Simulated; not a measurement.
# NbAg4: what a guessed cell relaxes into, part 2 of 2

Aim: relax a trial structure of NbAg4 and see where it ends.

DFT PBE, scalar-relativistic, plane waves, PAW.

## 4. Spin check on a coarse mesh

File input.yaml:

```yaml
crystal:
  lattice:
    - [0.0, 3.8130497929, 3.8130497929]
    - [3.8130497929, 0.0, 3.8130497929]
    - [3.8130497929, 3.8130497929, 0.0]
  atoms:
    - { symbol: Nb, position: [0.5, 0.5, 0.5], spin: 1.0 }
    - { symbol: Ag, position: [0.124840556, 0.625478332, 0.124840556] }
    - { symbol: Ag, position: [0.124840556, 0.124840556, 0.124840556] }
    - { symbol: Ag, position: [0.625478332, 0.124840556, 0.124840556] }
    - { symbol: Ag, position: [0.124840556, 0.124840556, 0.625478332] }
basis:
  ecutwfc: 420
kpoints:
  mp_grid: { grid: [4, 4, 4] }
hamiltonian:
  xc: pbe
scf:
  occupations: { method: gaussian, width: 0.1 }
  lower_state_search: "off"
output:
  forces: true
  stress: true
  eigenvalues: true
  populations: true
magnetization:
  spin_polarized: true
```

Run with:

```bash
> dft run input.yaml --threads 1 --pin off --max-ram 2560MiB --backend cpu --events-out ev --progress --plain --runs-dir out
```

What it wrote (excerpt; [...] marks lines left out):

```text
[...]
SCF converged after 16 iterations
Magnetization: 3.2969 μB (46.1485 up, 42.8515 down)
Absolute magnetization: 3.3290 μB (∫|ρ↑−ρ↓|, with the PAW one-centre terms)
Spin contamination: 0.0527 ħ² per cell (⟨S²⟩ above its minimum at these occupations)
Per-site moments (μB) at R_I (Å): [(2.2598302687024923, 1.3043172310033084), (0.06480119479451939, 1.1107775991261024), (0.06480119479451922, 1.1107775991261024), (0.06480119479451911, 1.1107775991261024), (0.06480119479451923, 1.1107775991261024)]
Free energy (F): -34910.636516 eV
[...]
E sigma→0 (E₀):  -34910.618610 eV
Entropy (-TS):   -0.035811 eV (-7.162 meV/atom)
Fermi energy:    12.921834 eV
[...]
--- Forces (eV/Å), atoms counted from 1 ---
  atom   1  Nb    -0.00000000     0.00000000    -0.00000000
  atom   2  Ag    -0.02187835     0.02187835    -0.02187835
  atom   3  Ag     0.02187835     0.02187835     0.02187835
  atom   4  Ag     0.02187835    -0.02187835    -0.02187835
  atom   5  Ag    -0.02187835    -0.02187835     0.02187835
[...]
--- Stress (GPa, compression-positive) ---
        2.523084       0.000000       0.000000
       -0.000000       2.523084      -0.000000
        0.000000      -0.000000       2.523084
  P = ⅓ Tr σ = 2.5231 GPa (25.231 kbar)
--- Band table (eV; the first three rows and the last of 16) ---
[...]
--- Löwdin populations: 5 sites ---
  site symbol       q [e]    m [muB]
     0     Nb     13.1678     3.1120
     1     Ag     18.8303     0.0238
     2     Ag     18.8303     0.0238
     3     Ag     18.8303     0.0238
     4     Ag     18.8303     0.0238
  spilling = 0.005742 (of n_electrons = 89.000000)
```

Wall time 12 s (1 thread of Arm Neoverse V2, shared host); peak memory 0.37 GiB.

Site by site:

| atom | moment in the atom's sphere (μB) | Löwdin electrons |
| --- | --- | --- |
| Nb1 | 2.26 | 13.17 |
| Ag2 | 0.06 | 18.83 |
| Ag3 | 0.06 | 18.83 |
| Ag4 | 0.06 | 18.83 |
| Ag5 | 0.06 | 18.83 |

The Löwdin counts miss 0.51 of the 89 electrons, which the atomic orbitals do not span, so they are no charges.

The same cell is solved with trial moments on Nb. The largest site moment that stays is 2.26 μB and the cell's total 3.30 μB. The workflow keeps spin only above 0.25 μB on a site, so spin is kept from here on.

## 5. Full relaxation

The end of the coarse run is made exact in the group found at a tolerance of 0.06 Å and reduced to its primitive cell.

Edit input.yaml of step 4 so:

```diff
@@ -6,3 +6,3 @@
   atoms:
-    - { symbol: Nb, position: [0.5, 0.5, 0.5], spin: 1.0 }
+    - { symbol: Nb, position: [0.5, 0.5, 0.5], spin: 2.49 }
     - { symbol: Ag, position: [0.124840556, 0.625478332, 0.124840556] }
@@ -14,3 +14,3 @@
 kpoints:
-  mp_grid: { grid: [4, 4, 4] }
+  mp_grid: { grid: [8, 8, 8] }
 hamiltonian:
@@ -19,3 +19,2 @@
   occupations: { method: gaussian, width: 0.1 }
-  lower_state_search: "off"
 output:
@@ -25,3 +24,12 @@
   populations: true
+  write_density: true
+  write_potential: true
+  elf: true
+  volumetric_format: npy
 magnetization:
   spin_polarized: true
+relax:
+  adjacent_minimum: "off"
+  f_tol: 0.01
+  max_steps: 80
+  cell: { stress_tol: 0.05 }
```

Run with:

```bash
> dft run input.yaml --threads 1 --pin off --max-ram 2560MiB --backend cpu --events-out ev --progress --plain --runs-dir out
```

What it wrote:

```text
Warning: RAYON_NUM_THREADS=1 ignored (pool sized by the plan → 1); use --threads N
[... 9 set-up lines as earlier in the session ...]
Crystal: 5 atoms, lattice volume = 110.879 Å³
Basis set: ecut = 420 eV, 2109 PW (Γ), exchange–correlation on 80×80×80 points (8 copies of the dense FFT grid, shifted against one another)
Bands: 55, of which v1, the nominal top of the filled ones, is band 45 counted from 1 (44 counted from 0)
[... 1 set-up line as earlier in the session ...]
Space group: F-43m (ITA 216), of the structure as read, at distance tolerance 4.8e-5 Å
Magnetic group: BNS 216.74 (UNI 1576), of the structure as read, at distance tolerance 4.8e-5 Å
k-points: 29 of 512 (time reversal used)
[... 5 set-up lines as earlier in the session ...]
Initial density: superposition of atomic densities (chi_scale 0.1, normalization cell)
Starting moments: Σ|m| = 2.49 μB on 1 of 5 sites
[... 2 set-up lines as earlier in the session ...]
SCF iter   1: F=—  HF=-34911.697861 eV  |F-HF|=—  |Δ(HF+E_count)|=         —  Δρ=3.57e-2 (↑3.17e-2 ↓3.57e-2)  dr2=5.42e0  dr2_m=1.78e-2  M=2.631 μB ∫|m|=2.663 μB  β_m=0.30  ethr=3.10e-3  ⟨swp⟩=5.8  Hψ=9981  notcnv=0  defer=38
Mixer restart at iter 1: flushing history
preconditioner: auto → Kerker (q_TF=auto, 2.630 Å⁻¹)  [metal: Δε(μ)=0.012 eV  Ē_g=7.731 eV  σ=0.100 eV  W_gap=0.07  n_scr=26 (ndim 8)  ℏωp=24.7 eV  f_vac=0.097  D(μ)=6.17/eV (n_scr^D=58)]
spin=Collinear: Kerker preconditioning applied to the charge; magnetization (m = ρ↑ − ρ↓) channel mixes plain (no charge-response kernel on spin).
SCF iter   2: F=—  HF=-34910.921700 eV  |F-HF|=—  |Δ(HF+E_count)|=   7.76e-1  Δρ=2.01e-2 (↑1.86e-2 ↓2.01e-2)  dr2=1.97e0  dr2_m=7.71e-3  M=2.639 μB ∫|m|=2.677 μB  β_m=0.48  ethr=3.10e-3  ⟨swp⟩=3.0  Hψ=5442  notcnv=0  defer=207
SCF iter   3: F=—  HF=-34910.591303 eV  |F-HF|=—  |Δ(HF+E_count)|=   3.30e-1  Δρ=7.31e-3 (↑6.98e-3 ↓7.31e-3)  dr2=3.07e-1  dr2_m=9.67e-4  M=2.659 μB ∫|m|=2.709 μB  β_m=0.74  ethr=2.21e-3  ⟨swp⟩=2.1  Hψ=4962  notcnv=0  defer=206
SCF iter   4: F=—  HF=-34910.522865 eV  |F-HF|=—  |Δ(HF+E_count)|=   6.84e-2  Δρ=3.14e-3 (↑3.14e-3 ↓1.39e-3)  dr2=1.46e-2  dr2_m=2.68e-3  M=2.741 μB ∫|m|=2.802 μB  β_m=0.87  ethr=3.45e-4  ⟨swp⟩=2.0  Hψ=5680  notcnv=0  defer=217
SCF iter   5: F=—  HF=-34910.564295 eV  |F-HF|=—  |Δ(HF+E_count)|=         —  Δρ=3.10e-3 (↑3.10e-3 ↓1.27e-3)  dr2=1.33e-2  dr2_m=4.39e-3  M=2.870 μB ∫|m|=2.945 μB  β_m=0.87  ethr=1.64e-5  ⟨swp⟩=2.0  Hψ=5467  notcnv=0  defer=217
Mixer restart at iter 5: flushing history
SCF iter   6: F=—  HF=-34910.565620 eV  |F-HF|=—  |Δ(HF+E_count)|=   1.32e-3  Δρ=1.07e-3 (↑1.07e-3 ↓4.10e-4)  dr2=3.29e-3  dr2_m=2.65e-4  M=2.890 μB ∫|m|=2.971 μB  β_m=0.94  ethr=1.49e-5  ⟨swp⟩=2.0  Hψ=4862  notcnv=0  defer=217
SCF iter   7: F=—  HF=-34910.564991 eV  |F-HF|=—  |Δ(HF+E_count)|=   6.29e-4  Δρ=4.90e-4 (↑4.90e-4 ↓2.67e-4)  dr2=4.31e-4  dr2_m=6.19e-5  M=2.883 μB ∫|m|=2.966 μB  β_m=0.88  ethr=3.70e-6  ⟨swp⟩=2.0  Hψ=5117  notcnv=0  defer=217
SCF iter   8: F=—  HF=-34910.565284 eV  |F-HF|=—  |Δ(HF+E_count)|=   2.94e-4  Δρ=2.80e-4 (↑2.80e-4 ↓1.24e-4)  dr2=2.63e-4  dr2_m=1.73e-5  M=2.879 μB ∫|m|=2.962 μB  β_m=0.92  ethr=4.85e-7  ⟨swp⟩=2.0  Hψ=4878  notcnv=0  defer=217
SCF iter   9: F=—  HF=-34910.565341 eV  |F-HF|=—  |Δ(HF+E_count)|=   5.67e-5  Δρ=5.92e-5 (↑5.92e-5 ↓5.18e-5)  dr2=3.97e-5  dr2_m=9.65e-8  M=2.879 μB ∫|m|=2.961 μB  β_m=0.96  ethr=2.96e-7  ⟨swp⟩=2.0  Hψ=4415  notcnv=0  defer=217
SCF iter  10: F=—  HF=-34910.565360 eV  |F-HF|=—  |Δ(HF+E_count)|=   1.90e-5  Δρ=3.47e-5 (↑3.47e-5 ↓2.55e-5)  dr2=1.02e-5  dr2_m=1.38e-7  M=2.881 μB ∫|m|=2.963 μB  β_m=0.98  ethr=4.46e-8  ⟨swp⟩=2.0  Hψ=4176  notcnv=0  defer=217
SCF iter  11: F=—  HF=-34910.565367 eV  |F-HF|=—  |Δ(HF+E_count)|=   7.24e-6  Δρ=1.09e-5 (↑1.09e-5 ↓9.43e-6)  dr2=6.14e-7  dr2_m=5.01e-8  M=2.881 μB ∫|m|=2.963 μB  β_m=0.99  ethr=1.15e-8  ⟨swp⟩=2.0  Hψ=4282  notcnv=0  defer=217
SCF iter  12: F=—  HF=-34910.565368 eV  |F-HF|=—  |Δ(HF+E_count)|=   2.41e-7  Δρ=2.70e-6 (↑2.01e-6 ↓2.70e-6)  dr2=3.56e-8  dr2_m=2.96e-10  M=2.881 μB ∫|m|=2.963 μB  β_m=0.99  ethr=6.89e-10  ⟨swp⟩=2.0  Hψ=4325  notcnv=0  defer=217
SCF iter  13: F=-34910.565368 eV  HF=-34910.565368 eV  |F-HF|=2.33e-9  |Δ(HF+E_count)|=   3.13e-9  Δρ=1.05e-6 (↑1.05e-6 ↓7.58e-7)  dr2=5.16e-9  dr2_m=2.29e-10  M=2.881 μB ∫|m|=2.963 μB  ethr=4.00e-11  ⟨swp⟩=11.6  Hψ=19946  notcnv=0
SCF 1 converged in 13 iterations: F = -34910.565368 eV  dr2 = 5.16e-9
relax step   1: F+E_penalty+E_count = -34910.56536756 eV  Δ(F+E_penalty+E_count) = +0.000e0 eV  max|allowed force component| = 2.229e-2 eV/Å  Δτ_max = 0.0000 Å  P = +2.072 GPa  Ω = 110.879 Å³  (13 SCF iters, dr2 threshold 1.00e-7 eV, accepted)
[... 19 lines left out ...]
relax step   2: F+E_penalty+E_count = -34910.58158925 eV  Δ(F+E_penalty+E_count) = -1.622e-2 eV  max|allowed force component| = 4.641e-3 eV/Å  Δτ_max = 0.0025 Å  P = -0.636 GPa  Ω = 115.166 Å³  energy of the carried Pulay correction = -1.310e-3 eV  (10 SCF iters, dr2 threshold 5.00e-7 eV, accepted)
[... 14 lines left out ...]
relax step   3: F+E_penalty+E_count = -34910.58416888 eV  Δ(F+E_penalty+E_count) = -2.580e-3 eV  max|allowed force component| = 1.175e-3 eV/Å  Δτ_max = 0.0005 Å  P = -0.055 GPa  Ω = 114.130 Å³  energy of the carried Pulay correction = -9.979e-4 eV  (8 SCF iters, dr2 threshold 5.00e-7 eV, accepted)
[... 13 lines left out ...]
relax step   4: F+E_penalty+E_count = -34910.58421414 eV  Δ(F+E_penalty+E_count) = -4.525e-5 eV  max|allowed force component| = 2.944e-4 eV/Å  Δτ_max = 0.0001 Å  P = -0.001 GPa  Ω = 114.037 Å³  energy of the carried Pulay correction = -9.695e-4 eV  (8 SCF iters, dr2 threshold 7.53e-9 eV, accepted)
[... 13 lines left out ...]
relax step   5: F+E_penalty+E_count = -34910.58511235 eV  Δ(F+E_penalty+E_count) = -8.982e-4 eV  max|allowed force component| = 2.998e-4 eV/Å  Δτ_max = 0.0000 Å  P = -0.009 GPa  Ω = 114.037 Å³  stress off target by 9.47e-3 GPa  SCF on the basis re-selected at this cell (its energy is not comparable with the rows above)  (8 SCF iters)
basis re-selected at this cell: Δ(F+E_penalty+E_count) = -8.982e-4 eV, ΔP = -0.009 GPa vs the last step (what re-selecting the basis moved, of the pressure what is left beyond the Pulay correction that the steps carried, after the strain that the cell walked since its last selection, with what the two solves' SCF thresholds leave and, on support functions, any second-order correction that the steps lacked; it is no measure of the basis error at this ecutwfc). This SCF's stress stands 9.47e-3 GPa from its target on what of the cell is left free (relax.cell.stress_tol is 5.00e-2 GPa) and its largest allowed force component is 3.00e-4 eV/Å (relax.f_tol is 1.00e-2 eV/Å): within both
SCF converged after 8 iterations
Magnetization: 2.9625 μB (45.9812 up, 43.0188 down)
Absolute magnetization: 3.0537 μB (∫|ρ↑−ρ↓|, with the PAW one-centre terms)
Spin contamination: 0.0873 ħ² per cell (⟨S²⟩ above its minimum at these occupations)
Per-site moments (μB) at R_I (Å): [(2.1452466121278984, 1.3164469567792505), (0.04592587264927851, 1.1225161542080755), (0.04592587264927823, 1.1225161542080755), (0.04592587264927845, 1.1225161542080755), (0.045925872649278346, 1.1225161542080755)]
Free energy (F): -34910.585112 eV
Harris-Foulkes:  -34910.585112 eV  (|F-HF|=7.28e-12)
Internal energy: -34910.554490 eV  (E = F + TS)
E sigma→0 (E₀):  -34910.569801 eV
Entropy (-TS):   -0.030622 eV (-6.124 meV/atom)
Fermi energy:    12.356307 eV
--- Per-component energies (eV) ---
  E_band       = -1461.406087
  E_kinetic    = 2497.143904
  E_local      = -13376.127979  (includes V_loc(G=0)·N_el)
  E_nonlocal   = 440.054425
  E_hartree    = 5938.175761
  E_xc         = -911.438596
  E_vxc        = -1147.697303  (∫ρ·V_xc dr)
  E_paw        = -18679.989370  (= ΣΔE_a)
  E_vpaw       = -1751.131695  (= ΣTr[D̂ρ^β])
  E_aug_tail   = 0.001236  (compensation charges beyond the density's cutoff)
  E_ewald      = -10818.373870
  E_smearing   = -0.030622  (= −TS)
  E_closure    = 0.000000  (closes the sum)
  Σ components = -34910.585112   (vs F -34910.585112, Δ=0.00e0)
--- Forces (eV/Å), atoms counted from 1 ---
  atom   1  Nb    -0.00000000    -0.00000000     0.00000000
  atom   2  Ag    -0.00029978     0.00029978    -0.00029978
  atom   3  Ag     0.00029978     0.00029978     0.00029978
  atom   4  Ag     0.00029978    -0.00029978    -0.00029978
  atom   5  Ag    -0.00029978    -0.00029978     0.00029978
  max |Σ_I F_I| component: 4.69e-17 eV/Å
--- Stress (GPa, compression-positive) ---
       -0.009474       0.000000       0.000000
        0.000000      -0.009474      -0.000000
        0.000000      -0.000000      -0.009474
  P = ⅓ Tr σ = -0.0095 GPa (-0.095 kbar)
--- Band table (eV; the first three rows and the last of 58) ---
  k-point 0 ↑: bands = ["-79.6708", "-79.6438", "-79.6438", "-79.6438", "-43.5446", "-43.3391", "-43.1904", "-43.1904", "-43.1904", "-43.1410", "-43.1410", "-43.0501", "-43.0501", "-43.0501", "-43.0439", "-43.0439", "-43.0439", "-19.6652", "-19.6652", "-19.6652", "4.9306", "6.3199", "6.3199", "6.3199", "6.3941", "6.8261", "6.8261", "7.2312", "7.2312", "7.2312", "8.6818", "8.6818", "8.6818", "8.7236", "8.7236", "8.7914", "8.7914", "8.7914", "9.9124", "9.9124", "9.9124", "11.4970", "11.4970", "11.4970", "11.5353", "11.5353", "13.1572", "15.0286", "15.0286", "15.0286", "17.7785", "18.2342", "18.2342", "18.2342", "19.0509"]
[... 3 lines left out ...]
--- Relaxed structure (4 steps of the walk, 4 accepted, 1 SCFs on fresh bases) ---
  F+E_penalty+E_count = -34910.58511235 eV   max|allowed force component| = 2.998e-4 eV/Å   (the final SCF, on the basis selected at the relaxed cell)
  cell:  # Å, volume = 114.0366 Å³
    - [-1.0920534222228566e-33, 3.848913127498387, 3.848913127498387]
    - [3.848913127498387, 1.6847907923184066e-33, 3.848913127498387]
    - [3.848913127498387, 3.848913127498387, -1.681339354001147e-33]
  atoms:
    - { symbol: Nb, position: [0.5, 0.5, 0.5] }
    - { symbol: Ag, position: [0.1249843249074643, 0.6250470252776068, 0.1249843249074643] }
    - { symbol: Ag, position: [0.12498432490746433, 0.12498432490746433, 0.12498432490746433] }
    - { symbol: Ag, position: [0.6250470252776068, 0.1249843249074643, 0.1249843249074643] }
    - { symbol: Ag, position: [0.12498432490746433, 0.12498432490746433, 0.6250470252776068] }
--- Löwdin populations: 5 sites ---
  site symbol       q [e]    m [muB]
     0     Nb     13.1592     2.8905
     1     Ag     18.8295     0.0081
     2     Ag     18.8295     0.0081
     3     Ag     18.8295     0.0081
     4     Ag     18.8295     0.0081
  spilling = 0.005875 (of n_electrons = 89.000000)
```

It took 3.1 min on 1 thread of Arm Neoverse V2, shared host; peak memory 0.53 GiB.

Step by step:

```csv
step,energy from step 1 (eV/cell),largest force component (eV/Å),pressure (GPa),volume (Å³)
1,0.0000,0.0223,2.07,110.88
2,-0.0162,0.0046,-0.64,115.17
3,-0.0188,0.0012,-0.05,114.13
4,-0.0188,0.0003,0.00,114.04
5,-0.0197,0.0003,-0.01,114.04
```

Step 1 is the start. Step 5 repeats the geometry before it on a plane-wave basis chosen anew for that cell, so its energy need not be comparable with the rows above.

Lengths and angles in the start's conventional setting:

|  | before | after | change |
| --- | --- | --- | --- |
| a (Å) | 7.626 | 7.698 | +0.9 % |
| b (Å) | 7.626 | 7.698 | +0.9 % |
| c (Å) | 7.626 | 7.698 | +0.9 % |
| volume (Å³/atom) | 22.18 | 22.81 | +2.8 % |
| shortest distance (Å) | 2.693 | 2.721 | +1.1 % |
| space group (0.01 Å) | F-43m | F-43m | same |

Forces and stress were held to the start's 24 operations: a distortion of lower symmetry was not tested.

Per atom:

| atom | moment in the atom's sphere (μB) | Löwdin electrons |
| --- | --- | --- |
| Nb1 | 2.15 | 13.16 |
| Ag2 | 0.05 | 18.83 |
| Ag3 | 0.05 | 18.83 |
| Ag4 | 0.05 | 18.83 |
| Ag5 | 0.05 | 18.83 |

The Löwdin counts miss 0.52 of the 89 electrons, which the atomic orbitals do not span, so they are no charges.

Axes a, b and c in the maps are those of this run's conventional cell (a, b, c = 7.698, 7.698, 7.698 Å).

Density in a lattice plane of the grid's cell (edges 7.70 and 7.70 Å, at 0.125 of the third edge), which holds Ag.

Ten even steps from '0' (0.02 e/Å³) to '9' (18.49 e/Å³):
```
002320000000000000000000
026962000000000000000000
026962000000000000000000
002320000000000000000000
000000000000000000000000
000000002320000000000000
000000026962000000000000
000000026962000000000000
000000002320000000000000
000000000000000000000000
000000000000002320000000
000000000000026962000000
000000000000026962000000
000000000000002320000000
000000000000000000000000
000000000000000000002320
000000000000000000026962
000000000000000000026962
000000000000000000002320
000000000000000000000000
```
Columns run along the first of these edges and rows up along the second, over one cell in 24 and 20 even steps from the bottom left corner. Atoms in the plane (fractional): Ag at (0.38, 0.62), Ag at (0.88, 0.12), Ag at (0.12, 0.88), Ag at (0.62, 0.38).

ELF in the same plane.

Ten even steps from '0' (0.07) to '9' (0.82):
```
135654222112321011111111
258985222211110000111111
258985212222110000000111
145653111122211000000011
122221112222111000000011
222111135654111000000011
122221258985211100000001
111222258985211111100001
321122245653111111111012
541112112221112221121114
321011111111135654222112
110000111111258985222211
110000000111258985212222
211000000011145653111122
111000000011122221112222
111000000011222111135654
211100000001122221258985
211111100001111222258985
111111111012321122245653
112221121114541112112221
```
Columns run along the first of these edges and rows up along the second, over one cell in 24 and 20 even steps from the bottom left corner. Atoms in the plane (fractional): Ag at (0.38, 0.62), Ag at (0.88, 0.12), Ag at (0.12, 0.88), Ag at (0.62, 0.38).

Both are smooth fields of the valence electrons: close to the nuclei they are not physical.

Spin density (up less down) in a lattice plane of the grid's cell (edges 7.70 and 7.70 Å, at 0.125 of the third edge), which holds Ag.

Ten even steps from ' ' (0.00 e/Å³) to '@' (0.23 e/Å³):
```
                ..::==**##**==::..              
    ......      ....::--==--::..                
    ..::..          ....::....                  
      ....              ..                      
                                                
..              ....                            
::....          ..::..                      ....
==--::....      ......                    ..::--
##**==::..                              ..::==**
@@%%++::..                              ..::++%%
##**==::..                              ..::==**
==--::..                    ......      ....::--
::....                      ..::..          ....
..                            ....              
                                                
                        ..              ....    
                    ....::....          ..::..  
                  ..::--==--::....      ......  
                ..::==**##**==::..              
                ..::++%%@@%%++::..              
```
Columns run along the first of these edges and rows up along the second, over one cell in 24 and 20 even steps from the bottom left corner. Atoms in the plane (fractional): Ag at (0.38, 0.62), Ag at (0.88, 0.12), Ag at (0.12, 0.88), Ag at (0.62, 0.38).

## 6. Results

This closing draws on all 2 parts. Changes of volume or cell count from the first structure of part 1.

| quantity | value |
| --- | --- |
| symmetry at the end (tolerance 0.05 Å) | space group F-43m (No. 216) |
| conventional cell | a = 7.698 Å, b = 7.698 Å, c = 7.698 Å, α = 90.00°, β = 90.00°, γ = 90.00° |
| volume | 22.81 Å³/atom |
| energy over the elements | +0.78 eV/atom |
| gap on the mesh | none (metal) |
| total moment | 2.96 μB/cell |

The space group F-43m (No. 216) is kept, and the volume per atom grows by 11.5 % from the first guess. The formation energy is positive, so the separate elements lie lower. No finished test with a distortion of lower symmetry is shown, so the end may be a saddle point. Other magnetic orders were not searched.
